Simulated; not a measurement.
**Er3RuC: from a guess to a relaxed structure**

The task: take a trial cell of Er3RuC to zero force and stress.

Program: an electronic-structure code. Level of theory: DFT PBE, scalar-relativistic, plane waves, PAW; 4f electrons in the core of a trivalent norm-conserving potential. These are calculated values, not measurements.

## 1. The structure to begin with

Symmetry: P4/mmm, No. 123, tetragonal system. The conventional cell has a = 4.672 Å, b = 4.672 Å, c = 4.748 Å, α = 90.00°, β = 90.00°, γ = 90.00°. Around Er (site symmetry mmm) lie 2 Ru at 2.34 Å and 2 C at 2.34 Å. Around Er (site symmetry 4/mmm) lie 2 C at 2.37 Å. Around Ru (site symmetry 4/mmm) lie 4 Er at 2.34 Å. Around C (site symmetry 4/mmm) lie 6 Er at 2.34 to 2.37 Å.

Structure file:

```cif
data_structure
_symmetry_space_group_name_H-M 'P4/mmm'
_symmetry_Int_Tables_number 123
_cell_length_a 4.6721
_cell_length_b 4.6721
_cell_length_c 4.7478
_cell_angle_alpha 90.000
_cell_angle_beta 90.000
_cell_angle_gamma 90.000
_cell_volume 103.64
loop_
_atom_site_label
_atom_site_type_symbol
_atom_site_symmetry_multiplicity
_atom_site_Wyckoff_symbol
_atom_site_fract_x
_atom_site_fract_y
_atom_site_fract_z
_atom_site_occupancy
Er1 Er 2 e 0.00000 0.50000 0.50000 1
Er2 Er 1 c 0.50000 0.50000 0.00000 1
Ru1 Ru 1 b 0.00000 0.00000 0.50000 1
C1 C 1 d 0.50000 0.50000 0.50000 1
```

A structure generator made this guess: random cell by space group and Wyckoff sites (P4/mmm, No. 123). Lengths come from tabulated atomic sizes and are only a guess.

## 2. Probe: one point on a coarse mesh

Contents of input.yaml:

```yaml
crystal:
  lattice:
    - [4.67205048, 0.0, 0.0]
    - [0.0, 4.67205048, 0.0]
    - [0.0, 0.0, 4.74784763]
  atoms:
    - { symbol: Er, position: [0.0, 0.5, 0.5] }
    - { symbol: Er, position: [0.5, 0.0, 0.5] }
    - { symbol: Er, position: [0.5, 0.5, 0.0] }
    - { symbol: Ru, position: [0.0, 0.0, 0.5] }
    - { symbol: C, position: [0.5, 0.5, 0.5] }
basis:
  ecutwfc: 770
kpoints:
  mp_grid: { grid: [4, 4, 4] }
hamiltonian:
  xc: pbe
  pseudopotentials:
    kind: paw
    paw: { Er: "pseudopotentials/pbe/nc/lanthanide_3plus/Er.nc.paw" }
scf:
  occupations: { method: gaussian, width: 0.1 }
  lower_state_search: "off"
output:
  forces: true
  stress: true
  eigenvalues: true
```

Launch:

```console
dft run input.yaml --threads 1 --pin off --max-ram 2560MiB --backend cpu --events-out ev --progress --plain --runs-dir out
```

Output, shortened:

```text
Warning: RAYON_NUM_THREADS=1 ignored (pool sized by the plan → 1); use --threads N
Er: read from a norm-conserving record beside PAW files; such a site has no one-centre terms, and under a hybrid no exact exchange with its core (scaled_semilocal), whatever hamiltonian.pseudopotentials.frozen_core_exchange says
[...]
Pseudopotentials: kind: paw
Pseudopotential: Er, nc, valence charge 11, recommended cutoff 761.918815 eV (normal), <dir>
Pseudopotential: Ru, paw, valence charge 16, recommended cutoff 420 eV (normal), Ru.paw
Pseudopotential: C, paw, valence charge 4, recommended cutoff 420 eV (normal), C.paw
Functional definition: PBE
[...]
Crystal: 5 atoms, lattice volume = 103.636 Å³
[...]
SCF converged after 10 iterations
Free energy (F): -9811.260727 eV
[...]
E sigma→0 (E₀):  -9811.251374 eV
Entropy (-TS):   -0.018707 eV (-3.741 meV/atom)
Fermi energy:    12.352703 eV
[...]
--- Forces (eV/Å), atoms counted from 1 ---
  atom   1  Er     0.00000000     0.00000000     0.00000000
  atom   2  Er     0.00000000     0.00000000     0.00000000
  atom   3  Er     0.00000000    -0.00000000     0.00000000
  atom   4  Ru    -0.00000000    -0.00000000     0.00000000
  atom   5  C      0.00000000     0.00000000     0.00000000
[...]
--- Stress (GPa, compression-positive) ---
       28.888100       0.000000       0.000000
        0.000000      28.888100       0.000000
        0.000000       0.000000       5.145846
  P = ⅓ Tr σ = 20.9740 GPa (209.740 kbar)
--- Band table (eV; the first three rows and the last of 18) ---
[...]
```

It took 4.5 s on 1 thread of Intel Xeon 6975P-C (Granite Rapids), shared host; peak memory 0.5 GiB.

Read-out: pressure 21.0 GPa, largest force 0.00 eV/Å, gap on this mesh none (metal). A cheap, loose relaxation comes first.

(Continued in part 2 of 4.)
